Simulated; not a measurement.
# NiPdO2 (delafossite): which electronic and magnetic state is lowest, part 2 of 4

Which start takes NiPdO2 (delafossite) lowest in energy? The cell was built by placing the elements on the sites of a structure type; the runs don't test whether it is the stable form.

DFT PBE, scalar-relativistic, plane waves, PAW. The steps go on from the part before.

## (4) Antiferromagnetic, doubled cell, propagation vector (0, 0, 1/2)

input.yaml

```yaml
crystal:
  lattice:
    - [1.4568417085, 0.8411079526, 5.9706948942]
    - [-1.4568417085, 0.8411079526, 5.9706948942]
    - [0.0, -3.3644318103, 11.9413897885]
  atoms:
    - { symbol: Pd, position: [0.0, 0.0, 1.0], spin: 2.0 }
    - { symbol: Ni, position: [0.5, 0.5, 0.25], spin: 2.0 }
    - { symbol: O, position: [0.1114546694, 0.1114546694, 0.0557273347] }
    - { symbol: O, position: [0.8885453306, 0.8885453306, 0.4442726653] }
    - { symbol: Pd, position: [0.0, 0.0, 0.5], spin: -2.0 }
    - { symbol: Ni, position: [0.5, 0.5, 0.75], spin: -2.0 }
    - { symbol: O, position: [0.1114546694, 0.1114546694, 0.5557273347] }
    - { symbol: O, position: [0.8885453306, 0.8885453306, 0.9442726653] }
basis:
  ecutwfc: 420
  ecutrho_ratio: 4
kpoints:
  mp_grid: { grid: [14, 14, 7] }
hamiltonian:
  xc: pbe
scf:
  occupations: { method: gaussian, width: 0.05 }
output:
  forces: true
  stress: true
  eigenvalues: true
  populations: true
  write_density: true
  write_potential: true
  elf: true
  volumetric_format: npy
magnetization:
  spin_polarized: true
```

Started as:

```console
$ dft run input.yaml --threads 2 --pin off --max-ram 2662MiB --backend cpu --events-out ev --progress --plain --runs-dir out
```

The program printed:

```text
Warning: RAYON_NUM_THREADS=2 ignored (pool sized by the plan → 2); use --threads N
basis.fft_grid_basis auto: the FFT boxes are laid along the combinations [[1, -1, 0], [0, 1, 0], [-1, -1, 1]] of the cell's own vectors, 2.914, 6.203 and 5.047 Å long. The dense box has 20×45×36 points. Along the cell's own vectors, as sized, it would have 45×45×90, 5.62 times as many. Of the 2 symmetry operations that the crystal satisfies within crystal.symmetry.tolerance (time reversal apart; of a slab, those that keep its plane) the dense box along the cell's own vectors carries 2, and the one as laid loses 1 of those. basis.fft_grid_basis: typed keeps the cell's own vectors: state it where this run's energies or levels are differenced outside the engine with another run's, or held beside a run that keeps those vectors. Those combinations have planes normal to reciprocal vector 3, as the cell's own vectors have. Each planar average written beside output.write_density, output.write_potential has a row for each plane of the box: 36. The volumetric files lie along those combinations, not along the cell's own vectors: a cube or XSF file states them, and fields.json those of NumPy files.
Engine: dft, aarch64-unknown-linux-gnu
Pseudopotentials: kind: paw
Pseudopotential: Pd, paw, valence charge 18, recommended cutoff 420 eV (normal), Pd.paw
Pseudopotential: Ni, paw, valence charge 18, recommended cutoff 420 eV (normal), Ni.paw
Pseudopotential: O, paw, valence charge 6, recommended cutoff 420 eV (normal), O.paw
Functional definition: PBE
  parameter kappa = 0.804
  parameter beta = 0.06672455060314922
  exchange = pbe_x(kappa = kappa, mu = beta*pi^2/3)
  correlation = pbe_c(beta = beta)
Crystal: 8 atoms, lattice volume = 87.795 Å³
Basis set: ecut = 420 eV, 1719 PW (Γ), FFT grids on a1−a2, a2, −a1−a2+a3, exchange–correlation on 40×90×72 points (8 copies of the dense FFT grid, shifted against one another)
Bands: 63, of which v1, the nominal top of the filled ones, is band 48 counted from 1 (47 counted from 0)
Symmetry: 2 space group operations
Space group: Cm (ITA 8), of the structure as read, at distance tolerance 4.4e-5 Å
Magnetic group: BNS 8.35 (UNI 42), of the structure as read, at distance tolerance 4.4e-5 Å
k-points: 372 of 1372 (time reversal used)
Non-local potential: Pd, projectors of the file, l = 0: 2, l = 1: 2, l = 2: 2, l = 3: 1
Non-local potential: Ni, projectors of the file, l = 0: 3, l = 1: 2, l = 2: 3, l = 3: 1
Non-local potential: O, projectors of the file, l = 0: 2, l = 1: 2, l = 2: 1
PAW form: soft (Blöchl's): semilocal exchange-correlation on the pseudo side does not see the compensation charge
PAW one-centre angular grid: Pd, 590 points (default); XC on 64 Gauss nodes
PAW one-centre angular grid: Ni, 590 points (default); XC on 64 Gauss nodes
PAW one-centre angular grid: O, 110 points (default); XC on 64 Gauss nodes
Initial density: superposition of atomic densities (chi_scale 0.1, normalization cell, long waves kept (reshape's long-wave potential 0.30 eV rms))
Starting moments: Σ|m| = 8 μB on 4 of 8 sites
Starting magnetic order: antiferromagnet; a translation exchanges its spin sublattices: spin-degenerate at every k-point
Initial wavefunctions: pseudopotential atomic-orbital guess
Functional: x = pbe(κ = 0.804, μ = 0.2195149727645171), c = pbe(β = 0.06672455060314922)
SCF iter   1: F=—  HF=-27887.509412 eV  |F-HF|=—  |Δ(HF+E_count)|=         —  Δρ=1.51e-1 (↑1.51e-1 ↓1.51e-1)  dr2=6.13e1  dr2_m=7.59e0  M=0.000 μB ∫|m|=3.434 μB  β_m=0.30  ethr=3.10e-3  ⟨swp⟩=5.9  Hψ=82156  notcnv=0  defer=258
Mixer restart at iter 1: flushing history
preconditioner: auto → Kerker (q_TF=auto, 2.769 Å⁻¹)  [metal: Δε(μ)=0.002 eV  Ē_g=12.569 eV  σ=0.050 eV  W_gap=0.02  n_scr=34 (ndim 8)  ℏωp=31.7 eV  f_vac=0.001  D(μ)=11.08/eV (n_scr^D=160)]
spin=Collinear: Kerker preconditioning applied to the charge; magnetization (m = ρ↑ − ρ↓) channel mixes plain (no charge-response kernel on spin).
SCF iter   2: F=—  HF=-27890.202126 eV  |F-HF|=—  |Δ(HF+E_count)|=    2.69e0  Δρ=9.77e-2 (↑9.77e-2 ↓9.77e-2)  dr2=1.75e0  dr2_m=6.52e0  M=0.000 μB ∫|m|=1.994 μB  β_m=0.36  ethr=3.10e-3  ⟨swp⟩=3.3  Hψ=48543  notcnv=0  defer=3290
SCF iter   3: F=—  HF=-27889.930254 eV  |F-HF|=—  |Δ(HF+E_count)|=   2.72e-1  Δρ=6.26e-2 (↑6.26e-2 ↓6.26e-2)  dr2=2.34e0  dr2_m=2.59e0  M=0.000 μB ∫|m|=1.948 μB  β_m=0.58  ethr=1.82e-3  ⟨swp⟩=2.0  Hψ=36183  notcnv=0  defer=3362
SCF iter   4: F=—  HF=-27890.298248 eV  |F-HF|=—  |Δ(HF+E_count)|=   3.68e-1  Δρ=1.31e-2 (↑1.31e-2 ↓1.31e-2)  dr2=2.34e-1  dr2_m=3.25e-2  M=0.000 μB ∫|m|=1.488 μB  β_m=0.66  ethr=1.82e-3  ⟨swp⟩=2.0  Hψ=33422  notcnv=0  defer=3362
SCF iter   5: F=—  HF=-27890.311517 eV  |F-HF|=—  |Δ(HF+E_count)|=         —  Δρ=5.07e-3 (↑5.07e-3 ↓5.07e-3)  dr2=3.62e-2  dr2_m=1.37e-2  M=0.000 μB ∫|m|=1.354 μB  β_m=0.66  ethr=2.44e-4  ⟨swp⟩=3.0  Hψ=40800  notcnv=0  defer=3321
Mixer restart at iter 5: flushing history
SCF iter   6: F=—  HF=-27890.318893 eV  |F-HF|=—  |Δ(HF+E_count)|=   7.38e-3  Δρ=6.68e-3 (↑6.68e-3 ↓6.68e-3)  dr2=8.27e-2  dr2_m=2.23e-3  M=0.000 μB ∫|m|=1.350 μB  β_m=0.66  ethr=3.77e-5  ⟨swp⟩=2.0  Hψ=42057  notcnv=0  defer=3321
SCF iter   7: F=—  HF=-27890.327062 eV  |F-HF|=—  |Δ(HF+E_count)|=   8.17e-3  Δρ=2.28e-3 (↑2.28e-3 ↓2.28e-3)  dr2=1.03e-2  dr2_m=1.06e-3  M=0.000 μB ∫|m|=1.335 μB  β_m=0.62  ethr=3.77e-5  ⟨swp⟩=2.0  Hψ=44808  notcnv=0  defer=3324
SCF iter   8: F=—  HF=-27890.323611 eV  |F-HF|=—  |Δ(HF+E_count)|=   3.45e-3  Δρ=7.95e-4 (↑7.95e-4 ↓7.95e-4)  dr2=1.55e-3  dr2_m=2.27e-4  M=0.000 μB ∫|m|=1.333 μB  β_m=0.78  ethr=1.08e-5  ⟨swp⟩=2.0  Hψ=31618  notcnv=0  defer=3321
SCF iter   9: F=—  HF=-27890.323785 eV  |F-HF|=—  |Δ(HF+E_count)|=   1.74e-4  Δρ=5.49e-4 (↑5.49e-4 ↓5.49e-4)  dr2=7.94e-4  dr2_m=3.44e-5  M=0.000 μB ∫|m|=1.337 μB  β_m=0.75  ethr=1.62e-6  ⟨swp⟩=2.4  Hψ=33955  notcnv=0  defer=3321
SCF iter  10: F=—  HF=-27890.323764 eV  |F-HF|=—  |Δ(HF+E_count)|=   2.09e-5  Δρ=3.29e-4 (↑3.29e-4 ↓3.29e-4)  dr2=3.40e-4  dr2_m=4.54e-6  M=0.000 μB ∫|m|=1.336 μB  β_m=0.88  ethr=8.27e-7  ⟨swp⟩=2.0  Hψ=35038  notcnv=0  defer=3321
SCF iter  11: F=—  HF=-27890.323793 eV  |F-HF|=—  |Δ(HF+E_count)|=   2.88e-5  Δρ=2.15e-4 (↑2.15e-4 ↓2.15e-4)  dr2=1.69e-4  dr2_m=9.70e-7  M=0.000 μB ∫|m|=1.338 μB  β_m=0.71  ethr=3.54e-7  ⟨swp⟩=2.6  Hψ=33816  notcnv=0  defer=3321
SCF iter  12: F=—  HF=-27890.323776 eV  |F-HF|=—  |Δ(HF+E_count)|=   1.66e-5  Δρ=7.48e-5 (↑7.48e-5 ↓7.48e-5)  dr2=8.76e-6  dr2_m=1.71e-6  M=0.000 μB ∫|m|=1.339 μB  β_m=0.85  ethr=1.76e-7  ⟨swp⟩=1.1  Hψ=23458  notcnv=0  defer=3321
SCF iter  13: F=—  HF=-27890.324997 eV  |F-HF|=—  |Δ(HF+E_count)|=   1.22e-3  Δρ=4.32e-5 (↑4.32e-5 ↓4.32e-5)  dr2=9.70e-7  dr2_m=1.15e-6  M=0.000 μB ∫|m|=1.340 μB  β_m=0.93  ethr=9.12e-9  ⟨swp⟩=2.0  Hψ=37590  notcnv=0  defer=3321
SCF iter  14: F=—  HF=-27890.324997 eV  |F-HF|=—  |Δ(HF+E_count)|=   2.55e-7  Δρ=1.59e-5 (↑1.59e-5 ↓1.59e-5)  dr2=4.56e-7  dr2_m=1.18e-7  M=0.000 μB ∫|m|=1.340 μB  β_m=0.96  ethr=1.01e-9  ⟨swp⟩=2.0  Hψ=37461  notcnv=0  defer=3321
SCF iter  15: F=—  HF=-27890.324997 eV  |F-HF|=—  |Δ(HF+E_count)|=  2.04e-10  Δρ=5.94e-6 (↑5.94e-6 ↓5.94e-6)  dr2=1.10e-7  dr2_m=7.81e-10  M=0.000 μB ∫|m|=1.340 μB  β_m=0.96  ethr=4.75e-10  ⟨swp⟩=1.0  Hψ=23446  notcnv=0  defer=3321
SCF iter  16: F=—  HF=-27890.324997 eV  |F-HF|=—  |Δ(HF+E_count)|=   1.01e-8  Δρ=1.35e-6 (↑1.35e-6 ↓1.35e-6)  dr2=5.31e-9  dr2_m=2.06e-11  M=0.000 μB ∫|m|=1.340 μB  β_m=0.98  ethr=1.14e-10  ⟨swp⟩=2.0  Hψ=27729  notcnv=0  defer=3321
SCF iter  17: F=-27890.324997 eV  HF=-27890.324997 eV  |F-HF|=1.08e-9  |Δ(HF+E_count)|=  1.35e-10  Δρ=4.46e-7 (↑4.46e-7 ↓4.46e-7)  dr2=1.21e-9  dr2_m=3.23e-11  M=0.000 μB ∫|m|=1.340 μB  ethr=5.53e-12  ⟨swp⟩=12.9  Hψ=154350  notcnv=0
SCF 1 converged in 17 iterations: F = -27890.324997 eV  dr2 = 1.21e-9
SCF converged after 17 iterations
Magnetization: 0.0000 μB (48.0000 up, 48.0000 down)
Absolute magnetization: 1.3426 μB (∫|ρ↑−ρ↓|, with the PAW one-centre terms)
Spin contamination: 0.5519 ħ² per cell (⟨S²⟩ above its minimum at these occupations)
Per-site moments (μB) at R_I (Å): [(1.7386351433310207e-7, 0.8235090090849424), (0.5568979975463402, 0.8049455422519547), (0.013364408994131036, 0.8049455422519546), (0.013364431291586668, 0.8049455422519545), (-1.7386351433396546e-7, 0.8235090090849435), (-0.5568979975463401, 0.8049455422519545), (-0.01336440899413103, 0.8049455422519547), (-0.013364431291586702, 0.8049455422519549)]
Free energy (F): -27890.324997 eV
Harris-Foulkes:  -27890.324997 eV  (|F-HF|=1.08e-9)
Internal energy: -27890.319436 eV  (E = F + TS)
E sigma→0 (E₀):  -27890.322217 eV
Entropy (-TS):   -0.005561 eV (-0.695 meV/atom)
Fermi energy:    13.494098 eV
--- Per-component energies (eV) ---
  E_band       = -1183.478524
  E_kinetic    = 2273.741847
  E_local      = -13850.947153  (includes V_loc(G=0)·N_el)
  E_nonlocal   = 1897.594714
  E_hartree    = 5670.976916
  E_xc         = -795.888594
  E_vxc        = -1010.451750  (∫ρ·V_xc dr)
  E_paw        = -11383.485032  (= ΣΔE_a)
  E_vpaw       = -1835.381061  (= ΣTr[D̂ρ^β])
  E_aug_tail   = 0.010949  (compensation charges beyond the density's cutoff)
  E_ewald      = -11702.323082
  E_smearing   = -0.005561  (= −TS)
  E_closure    = -0.000000  (closes the sum)
  Σ components = -27890.324997   (vs F -27890.324997, Δ=0.00e0)
--- Forces (eV/Å), atoms counted from 1 ---
  atom   1  Pd     0.00000000     0.00000006    -0.00000229
  atom   2  Ni     0.00000000     0.00000044     0.00001472
  atom   3  O      0.00000000     0.00059878     0.06791111
  atom   4  O      0.00000000    -0.00059927    -0.06791479
  atom   5  Pd     0.00000000     0.00000006    -0.00000229
  atom   6  Ni     0.00000000     0.00000044     0.00001472
  atom   7  O      0.00000000     0.00059878     0.06791111
  atom   8  O      0.00000000    -0.00059927    -0.06791479
  max |Σ_I F_I| component: 1.75e-5 eV/Å
--- Stress (GPa, compression-positive) ---
       -0.669323       0.000000       0.000000
        0.000000      -0.475342       0.034150
        0.000000       0.034150       0.870662
  P = ⅓ Tr σ = -0.0913 GPa (-0.913 kbar)
--- Band table (eV; the first three rows and the last of 744) ---
  k-point 0 ↑: bands = ["-91.0402", "-90.2946", "-70.8970", "-70.8811", "-51.4626", "-51.4463", "-51.3291", "-50.7575", "-50.7244", "-50.5808", "-36.9897", "-36.9701", "-36.5124", "-36.3969", "-36.3558", "-36.3489", "-6.9842", "-5.6511", "-5.3399", "-5.2893", "5.3072", "6.0686", "6.3948", "7.6079", "7.6420", "7.8446", "8.2843", "8.4124", "8.7643", "8.9781", "9.5467", "9.8578", "10.7970", "10.8014", "11.0043", "11.0226", "11.1471", "11.2014", "11.3458", "11.5093", "11.6326", "11.7588", "11.8087", "11.8272", "11.9647", "12.2245", "13.0031", "13.7082", "14.0902", "14.3029", "14.8052", "14.8540", "16.2344", "16.9485", "19.6707", "21.3365", "21.9813", "23.2857", "25.6428", "25.9697", "26.2613", "26.9476", "28.4973"]
  k-point 1 ↑: bands = ["-91.0402", "-90.2946", "-70.8962", "-70.8819", "-51.4626", "-51.4462", "-51.3291", "-50.7576", "-50.7244", "-50.5808", "-36.9887", "-36.9711", "-36.5044", "-36.3949", "-36.3578", "-36.3571", "-6.9327", "-5.7614", "-5.3008", "-5.2830", "5.3656", "6.1583", "6.3873", "7.5119", "7.6298", "7.7195", "8.2564", "8.6693", "8.8525", "9.0336", "9.5940", "9.9639", "10.4217", "10.5304", "11.0316", "11.1543", "11.1865", "11.3022", "11.3842", "11.5075", "11.6196", "11.7298", "11.7956", "11.8654", "12.0008", "12.2826", "12.8883", "13.6795", "13.8561", "14.0795", "14.6944", "14.8214", "16.3434", "17.0259", "19.9153", "21.7976", "22.0953", "23.2303", "25.7051", "25.8395", "26.1979", "27.3184", "28.7394"]
  k-point 2 ↑: bands = ["-91.0402", "-90.2946", "-70.8940", "-70.8841", "-51.4626", "-51.4461", "-51.3291", "-50.7577", "-50.7244", "-50.5808", "-36.9860", "-36.9738", "-36.4819", "-36.3892", "-36.3799", "-36.3636", "-6.7842", "-5.9995", "-5.2687", "-5.2553", "5.5296", "6.2002", "6.5039", "7.2602", "7.6546", "7.6869", "8.1878", "8.9715", "9.1468", "9.1919", "9.7243", "9.8271", "10.1417", "10.2226", "10.9447", "11.2017", "11.3408", "11.3452", "11.4065", "11.4759", "11.5926", "11.6612", "11.8162", "12.0550", "12.0688", "12.3843", "12.5828", "12.9384", "13.6247", "14.0551", "14.4388", "14.7436", "16.6010", "17.0933", "20.5506", "22.4201", "22.5930", "23.1568", "25.3658", "26.2747", "26.3756", "28.0690", "28.4227"]
  k-point 371 ↓: bands = ["-91.0402", "-90.2946", "-70.8908", "-70.8873", "-51.4626", "-51.4460", "-51.3291", "-50.7578", "-50.7244", "-50.5808", "-36.9820", "-36.9777", "-36.4492", "-36.4128", "-36.3810", "-36.3718", "-6.3989", "-6.1364", "-5.4711", "-5.4293", "6.3133", "6.5610", "7.0477", "7.2011", "7.6776", "7.8032", "8.1968", "8.3226", "8.7360", "8.8873", "9.3743", "9.5257", "9.9751", "10.0292", "10.9383", "11.1054", "11.2534", "11.4249", "11.6931", "11.7210", "11.7444", "11.9411", "11.9952", "12.0795", "12.2152", "12.2943", "12.4448", "12.5725", "12.9625", "13.6907", "14.1092", "14.7132", "17.7034", "17.7546", "20.3347", "21.3450", "24.0070", "24.4804", "25.7390", "25.7554", "26.6734", "27.1249", "27.2549"]
--- Löwdin populations: 8 sites ---
  site symbol       q [e]    m [muB]
     0     Pd     17.0450     0.0000
     1     Ni     16.8685     0.5363
     2      O      6.8093     0.0217
     3      O      6.8093     0.0217
     4     Pd     17.0450    -0.0000
     5     Ni     16.8685    -0.5363
     6      O      6.8093    -0.0217
     7      O      6.8093    -0.0217
  spilling = 0.009750 (of n_electrons = 96.000000)
```

Wall time 5.3 min (2 threads of Arm Neoverse V1, shared host); peak memory 2 GiB.

Read off: volume 10.974 Å³/atom, pressure -0.09 GPa, a metal on this mesh, spin moments in the atoms' spheres Ni 0.56, -0.56 μB.

Spin moments on the atoms, as numbers (without spin–orbit coupling a common turn of all moments is arbitrary):

```
atom  x (μB)  y (μB)  z (μB)
 Ni2    0.00    0.00    0.56
  O3    0.00    0.00    0.01
  O4    0.00    0.00    0.01
 Ni6    0.00    0.00   -0.56
  O7    0.00    0.00   -0.01
  O8    0.00    0.00   -0.01
```

Density in a lattice plane of the grid's cell (edges 2.91 and 5.05 Å, at 0.000 of the third edge), which holds Pd.

Values in e/Å³, 12 rows by 6 columns:
```
 9.93  4.72  0.50  0.20  0.50  4.72
 1.72  0.83  0.25  0.16  0.25  0.83
 0.27  0.24  0.24  0.27  0.24  0.24
 0.16  0.26  0.81  1.66  0.81  0.26
 0.19  0.55  4.66  9.69  4.67  0.55
 0.23  0.86  8.48 13.75  8.48  0.86
 0.19  0.55  4.67  9.69  4.66  0.55
 0.16  0.26  0.81  1.66  0.81  0.26
 0.27  0.24  0.24  0.27  0.24  0.24
 1.72  0.83  0.25  0.16  0.25  0.83
 9.93  4.72  0.50  0.20  0.50  4.72
13.86  8.37  0.74  0.23  0.74  8.37
```
Columns run along the first of these edges and rows up along the second, over one cell in 6 and 12 even steps from the bottom left corner. Atoms in the plane (fractional): Pd at (0.00, 0.00), Pd at (0.50, 0.50).

ELF in the same plane.

Ten even steps from ' ' (0.19) to '@' (0.50):
```
==**@@@@**..      ..**@@@@**
@@@@@@##--          --##@@@@
%%%%**--..          ..--**%%
::::..                  ..::
                            
          ..::::::..        
      ..--**##%%##**--..    
      --##@@@@@@@@@@##--    
    ..++@@@@**++**@@@@++..  
    ::**@@%%--..--%%@@**::  
    ..++@@@@**++**@@@@++..  
      --##@@@@@@@@@@##--    
      ..--**##%%##**--..    
          ..::::::..        
                            
::::..                  ..::
%%%%**--..          ..--**%%
@@@@@@##--          --##@@@@
==**@@@@**..      ..**@@@@**
  --%%@@##::      ::##@@%%--
```
Columns run along the first of these edges and rows up along the second, over one cell in 14 and 20 even steps from the bottom left corner. Atoms in the plane (fractional): Pd at (0.00, 0.00), Pd at (0.50, 0.50).

Both are smooth fields of the valence electrons: close to the nuclei they are not physical.

Spin density (up less down) in a lattice plane of the grid's cell (edges 2.91 and 5.05 Å, at 0.000 of the third edge), which holds Pd.

Values in e/Å³, 12 rows by 6 columns:
```
 0.01  0.00  0.00  0.00  0.00  0.00
 0.00  0.00  0.00  0.00  0.00  0.00
 0.00  0.00  0.00  0.00  0.00  0.00
 0.00  0.00  0.00  0.00  0.00  0.00
 0.00  0.00  0.00  0.01  0.00  0.00
 0.00  0.00  0.00  0.00  0.00  0.00
 0.00  0.00  0.00 -0.01  0.00  0.00
 0.00  0.00  0.00  0.00  0.00  0.00
 0.00  0.00  0.00  0.00  0.00  0.00
 0.00  0.00  0.00  0.00  0.00  0.00
-0.01  0.00  0.00  0.00  0.00  0.00
 0.00  0.00  0.00  0.00  0.00  0.00
```
Columns run along the first of these edges and rows up along the second, over one cell in 6 and 12 even steps from the bottom left corner. Atoms in the plane (fractional): Pd at (0.00, 0.00), Pd at (0.50, 0.50).

Maxima of ELF outside the ion cores: 0.85 on the O–Ni line, 0.7 Å from O; 0.84 in the shell around O, 0.6 Å from O.

ELF in the plane through atom 2 (Ni) and two of its nearest O neighbours, 7.2 Å on a side, that atom in the middle and its first bond to the right.

Values, 10 rows by 13 columns:
```
0.20 0.50 0.39 0.19 0.18 0.15 0.09 0.03 0.12 0.77 0.62 0.77 0.16
0.29 0.42 0.30 0.17 0.14 0.15 0.52 0.51 0.10 0.13 0.16 0.11 0.28
0.19 0.18 0.14 0.08 0.06 0.63 0.54 0.72 0.27 0.43 0.58 0.13 0.81
0.17 0.16 0.12 0.14 0.04 0.24 0.70 0.58 0.11 0.15 0.17 0.11 0.55
0.09 0.22 0.79 0.75 0.58 0.22 0.41 0.23 0.53 0.76 0.81 0.24 0.03
0.03 0.24 0.81 0.75 0.54 0.23 0.41 0.23 0.58 0.75 0.80 0.21 0.09
0.56 0.11 0.17 0.15 0.11 0.59 0.69 0.24 0.04 0.15 0.12 0.16 0.17
0.81 0.13 0.57 0.43 0.28 0.73 0.52 0.63 0.06 0.08 0.14 0.18 0.19
0.28 0.11 0.15 0.14 0.10 0.51 0.52 0.15 0.14 0.17 0.29 0.42 0.29
0.16 0.77 0.60 0.78 0.12 0.03 0.09 0.15 0.18 0.19 0.39 0.50 0.20
```
Atoms in the plane (Å from the middle): O (-2.0, 0.0), Ni (-2.2, -1.9), O (0.2, 1.9), Ni (2.2, 1.9), Ni (0.0, 0.0), O (2.0, 0.0), O (-0.2, -1.9).

## (5) Antiferromagnetic, doubled cell, propagation vector (0, 1/2, 1/2)

input.yaml

```yaml
crystal:
  lattice:
    - [1.4568417085, 0.8411079526, 5.9706948942]
    - [-1.4568417085, -0.8411079526, 11.9413897885]
    - [0.0, -3.3644318103, 11.9413897885]
  atoms:
    - { symbol: Pd, position: [0.0, 0.0, 1.0], spin: 2.0 }
    - { symbol: Ni, position: [0.5, 0.5, 0.0], spin: 2.0 }
    - { symbol: O, position: [0.1114546694, 0.1114546694, 0.0] }
    - { symbol: O, position: [0.8885453306, 0.8885453306, 0.0] }
    - { symbol: Pd, position: [0.0, 0.0, 0.5], spin: -2.0 }
    - { symbol: Ni, position: [0.5, 0.5, 0.5], spin: -2.0 }
    - { symbol: O, position: [0.1114546694, 0.1114546694, 0.5] }
    - { symbol: O, position: [0.8885453306, 0.8885453306, 0.5] }
basis:
  ecutwfc: 420
  ecutrho_ratio: 4
kpoints:
  mp_grid: { grid: [14, 14, 7] }
hamiltonian:
  xc: pbe
scf:
  occupations: { method: gaussian, width: 0.05 }
output:
  forces: true
  stress: true
  eigenvalues: true
  populations: true
magnetization:
  spin_polarized: true
```

Started as:

```console
$ dft run input.yaml --threads 2 --pin off --max-ram 2662MiB --backend cpu --events-out ev --progress --plain --runs-dir out
```

The program printed (excerpt; [...] marks lines left out):

```text
Warning: RAYON_NUM_THREADS=2 ignored (pool sized by the plan → 2); use --threads N
[...]
[... 5 set-up lines as earlier in the session ...]
[...]
Crystal: 8 atoms, lattice volume = 87.795 Å³
[...]
       -0.094438      -0.054524       1.065400
  P = ⅓ Tr σ = -0.1498 GPa (-1.498 kbar)
--- Band table (eV; the first three rows and the last of 800) ---
[...]
--- Löwdin populations: 8 sites ---
  site symbol       q [e]    m [muB]
     0     Pd     17.0479     0.0067
     1     Ni     16.8743     0.4143
     2      O      6.8053    -0.0186
     3      O      6.8053    -0.0186
     4     Pd     17.0479    -0.0067
     5     Ni     16.8743    -0.4143
     6      O      6.8053     0.0186
     7      O      6.8053     0.0186
  spilling = 0.009731 (of n_electrons = 96.000000)
```

Run time: 5 min. Hardware: 2 threads of Arm Neoverse V1, shared host; peak memory 2.4 GiB.

In short: volume 10.974 Å³/atom, pressure -0.15 GPa, no gap, spin moments in the atoms' spheres Ni 0.43, -0.43 μB.

Spin moments on the atoms, as numbers (without spin–orbit coupling a common turn of all moments is arbitrary):

```csv
atom,x (μB),y (μB),z (μB)
Ni2,0.00,0.00,0.43
O3,0.00,0.00,-0.01
O4,0.00,0.00,-0.01
Ni6,0.00,0.00,-0.43
O7,0.00,0.00,0.01
O8,0.00,0.00,0.01
```

[end of part 2 of 4]
